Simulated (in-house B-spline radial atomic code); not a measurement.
# Rg⁹⁶⁺: starting-point dependence of G0W0 and RPA

Aim: see how far the highest quasi-particle level and the RPA correlation energy of Rg⁹⁶⁺ depend on the orbitals that they are built on.

Method: RPA, second order, AC-SOSEX and G0W0 (contour deformation) on a scalar-relativistic mean field, all electrons; no spin-orbit coupling, Breit or QED terms, no two-electron picture change. Code: an in-house B-spline radial atomic code, version 1.

**1. The atom as given**

| Item | Value |
| --- | --- |
| element | roentgenium (Z = 111) |
| charge | +96 |
| electrons | 15 |
| configuration | [Ne] 3s2 3p3 (taken from the isoelectronic series) |
| Hamiltonian | scalar-relativistic (spin-free one-electron X2C), finite nucleus |
| starts | Hartree-Fock, PBE, B3LYP, BLYP |

Outer shells as boxes (Hund's rule):

Rg96+
```
[Ne] core
3s [↑↓]
3p [↑ ][↑ ][↑ ]
```

**2. Hartree-Fock start**

Input settings:

```ini
Z = 111
electrons = 15.0
configuration = [Ne] 3s2 3p3
hamiltonian = x2c
method = hf
lmax = 9
rms_radius = 6.0522139476378785
spin_polarised = True
box_radius = 1.29
intervals = 58
```

On the command line:

```sh
$ python run_gw.py task.json out
```

task.json lists these runs, among others, and the program works through them in turn.

Results of the run (chosen fields of its result record, rounded):

```text
{
  "status": "converged",
  "energies [hartree]": {
    "mean_field": -31877.27366,
    "exx_total": -31877.27366,
    "exchange": -313.5214726,
    "rpa": -1.6065617,
    "rpa_summed": -1.5982666,
    "direct_second_order": -1.6381041,
    "second_order_exchange": 0.61280741,
    "sosex": 0.604363
  },
  "rpa_by_multipole [hartree]": [-0.464795, -0.712558, -0.215074, -0.121363, -0.0427644, -0.019863, -0.0105437, -0.00614683, -0.00381618, -0.00114543, -0.000197576],
  "polarisability [bohr^3: independent particles, RPA]": [0.000307934, 0.000273799],
  "gap [hartree]": 61.76152,
  "levels [hartree]": [
    {"name": "3p up", "occ": 1, "e": -609.8739, "sx": -14.4837, "vxc": -14.4837, "sc": -0.05886665, "z": 0.9987646, "qp": -609.9337, "tail": -0.0009383018},
    {"name": "3s down", "occ": 1, "e": -697.1409, "sx": -13.21767, "vxc": -13.21767, "sc": -0.199737, "z": 0.9990022, "qp": -697.3415, "tail": -0.0008632768},
    {"name": "2p down", "occ": 1, "e": -1446.388, "sx": -33.22965, "vxc": -33.22965, "sc": 0.2535569, "z": 0.9990134, "qp": -1446.136, "tail": -0.001424709},
    {"name": "3p down", "occ": 0, "e": -599.9362, "sx": -4.512299, "vxc": -4.512299, "sc": -0.1878968, "z": 0.9987025, "qp": -600.125, "tail": -0.0009361824}
  ]
}
```

Wall time 2.6 s (1 thread, shared host).

In the record, exx_total is the Hartree-Fock functional on the start's orbitals, rpa_summed the RPA energy up to lmax and rpa the same with the tail beyond it, gap the smallest same-spin excitation energy of the start. For a level, e is the start's value, sx and sc the exchange and correlation self-energies, vxc the start's own term, z the quasi-particle weight, and qp = e + sx − vxc + sc + tail. Deeper levels of weight under 0.85 meet poles of the self-energy and are not shown.

Highest level 3p↑: -16595.514 eV in the start, -16597.141 eV after G0W0, weight 1.00.

The largest part of the RPA energy comes from multipole 1 (45 % of the sum).

**3. PBE start**

Changes to the settings of step 2:

```diff
@@ -4,3 +4,3 @@
 hamiltonian = x2c
-method = hf
+method = pbe,pbe
 lmax = 9
```

Results of the run:

```text
{
  "status": "converged",
  "energies [hartree]": {
    "mean_field": -31888.09738,
    "exx_total": -31877.21815,
    "exchange": -313.5722362,
    "rpa": -1.6475102,
    "rpa_summed": -1.639201,
    "direct_second_order": -1.6832081,
    "second_order_exchange": 0.63048128,
    "sosex": 0.62085691
  },
  "rpa_by_multipole [hartree]": [-0.471985, -0.740251, -0.218418, -0.123663, -0.0430333, -0.0199457, -0.0105754, -0.00616097, -0.00382322, -0.00114734, -0.000197845],
  "polarisability [bohr^3: independent particles, RPA]": [0.000342949, 0.000300682],
  "gap [hartree]": 53.6236,
  "levels [hartree]": [
    {"name": "3p up", "occ": 1, "e": -605.987, "sx": -14.51146, "vxc": -10.62877, "sc": -0.06131137, "z": 0.9985609, "qp": -609.932, "tail": -0.0009413476},
    {"name": "3s down", "occ": 1, "e": -694.1176, "sx": -13.2833, "vxc": -10.2637, "sc": -0.2079286, "z": 0.9988861, "qp": -697.346, "tail": -0.0008658115},
    {"name": "2p down", "occ": 1, "e": -1435.73, "sx": -33.22408, "vxc": -22.57768, "sc": 0.2716917, "z": 0.9986267, "qp": -1446.106, "tail": -0.001426393},
    {"name": "3p down", "occ": 0, "e": -603.6932, "sx": -4.555518, "vxc": -8.328535, "sc": -0.1999787, "z": 0.9984734, "qp": -600.1211, "tail": -0.0009413733}
  ]
}
```

It took 2.4 s on 1 thread, shared host.

G0W0 moves 3p↑ down by 107 eV, to -16597.095 eV.

**4. B3LYP start**

Changes to the settings of step 3:

```diff
@@ -4,3 +4,3 @@
 hamiltonian = x2c
-method = pbe,pbe
+method = b3lyp
 lmax = 9
```

Results of the run:

```text
{
  "status": "converged",
  "energies [hartree]": {
    "mean_field": -31885.57913,
    "exx_total": -31877.23954,
    "exchange": -313.5513122,
    "rpa": -1.6389071,
    "rpa_summed": -1.6306006,
    "direct_second_order": -1.6736829,
    "second_order_exchange": 0.6267049,
    "sosex": 0.61734408
  },
  "rpa_by_multipole [hartree]": [-0.470527, -0.734354, -0.21774, -0.123177, -0.0429794, -0.0199293, -0.0105692, -0.00615821, -0.00382186, -0.00114698, -0.000197791],
  "polarisability [bohr^3: independent particles, RPA]": [0.000335235, 0.000294818],
  "gap [hartree]": 55.23078,
  "levels [hartree]": [
    {"name": "3p up", "occ": 1, "e": -606.7873, "sx": -14.50724, "vxc": -11.42462, "sc": -0.06083032, "z": 0.9986051, "qp": -609.9317, "tail": -0.0009407854},
    {"name": "3s down", "occ": 1, "e": -694.7864, "sx": -13.27075, "vxc": -10.91962, "sc": -0.2063335, "z": 0.9989101, "qp": -697.3447, "tail": -0.0008653399},
    {"name": "2p down", "occ": 1, "e": -1437.924, "sx": -33.22525, "vxc": -24.77235, "sc": 0.2676886, "z": 0.9988969, "qp": -1446.111, "tail": -0.001426772},
    {"name": "3p down", "occ": 0, "e": -603.0258, "sx": -4.547564, "vxc": -7.649197, "sc": -0.1975354, "z": 0.9985229, "qp": -600.1226, "tail": -0.0009403925}
  ]
}
```

Wall time 2.3 s (1 thread, shared host).

Highest level 3p↑: -16511.524 eV in the start, -16597.087 eV after G0W0, weight 1.00.

**5. BLYP start**

Changes to the settings of step 4:

```diff
@@ -4,3 +4,3 @@
 hamiltonian = x2c
-method = b3lyp
+method = b88,lyp
 lmax = 9
```

Results of the run:

```text
{
  "status": "converged",
  "energies [hartree]": {
    "mean_field": -31890.1132,
    "exx_total": -31877.21602,
    "exchange": -313.5851157,
    "rpa": -1.6476433,
    "rpa_summed": -1.6393339,
    "direct_second_order": -1.6833498,
    "second_order_exchange": 0.63053034,
    "sosex": 0.6209036
  },
  "rpa_by_multipole [hartree]": [-0.472048, -0.740308, -0.218426, -0.123667, -0.043034, -0.0199461, -0.0105756, -0.00616109, -0.0038233, -0.00114736, -0.000197848],
  "polarisability [bohr^3: independent particles, RPA]": [0.000342906, 0.000300636],
  "gap [hartree]": 53.61168,
  "levels [hartree]": [
    {"name": "3p up", "occ": 1, "e": -606.0141, "sx": -14.51319, "vxc": -10.65952, "sc": -0.06137712, "z": 0.9985604, "qp": -609.9301, "tail": -0.000941417},
    {"name": "3s down", "occ": 1, "e": -694.1939, "sx": -13.28501, "vxc": -10.34405, "sc": -0.208044, "z": 0.9988853, "qp": -697.3438, "tail": -0.0008658781},
    {"name": "2p down", "occ": 1, "e": -1435.821, "sx": -33.22509, "vxc": -22.67635, "sc": 0.2716322, "z": 0.9986064, "qp": -1446.099, "tail": -0.001426328},
    {"name": "3p down", "occ": 0, "e": -603.7659, "sx": -4.556347, "vxc": -8.404913, "sc": -0.2001057, "z": 0.9984722, "qp": -600.1183, "tail": -0.0009414457}
  ]
}
```

Run time: 2.2 s. Hardware: 1 thread, shared host.

G0W0 moves 3p↑ down by 107 eV, to -16597.043 eV.

**6. The members side by side**

```tsv
start	level	mean field (eV)	G0W0 (eV)	weight	RPA (hartree)	RPA+SOSEX (hartree)	α, direct RPA (bohr³)	time
Hartree-Fock	3p↑	-16595.514	-16597.141	0.999	-1.60656	-1.00220	0.0002738	2.6 s
PBE	3p↑	-16489.747	-16597.095	0.999	-1.64751	-1.02665	0.0003007	2.4 s
B3LYP	3p↑	-16511.524	-16597.087	0.999	-1.63891	-1.02156	0.0002948	2.3 s
BLYP	3p↑	-16490.484	-16597.043	0.999	-1.64764	-1.02674	0.0003006	2.2 s
```

Times are single runs on a shared host.

**7. Results**

| quantity | value |
| --- | --- |
| highest level, mean field (range over the runs) | -16595.514 to -16489.747 eV |
| highest level, G0W0 (range over the runs) | -16597.141 to -16597.043 eV |
| RPA correlation energy | -1.648 to -1.607 hartree |
| RPA+SOSEX | -1.0267 to -1.0022 hartree |

In words: The starts spread the highest level over 106 eV; after G0W0 0.098 eV remain, 0.093 % of that. On the semilocal starts the correction is downwards, 107 eV, since their self-interaction lifts occupied levels. RPA gives the most correlation on BLYP and the least on Hartree-Fock (2.5 % apart); over the runs it loosely follows the gap of the start, as smaller excitation energies give more correlation. Spin-orbit coupling, which splits the 3p shell strongly in so heavy an element, is left out.
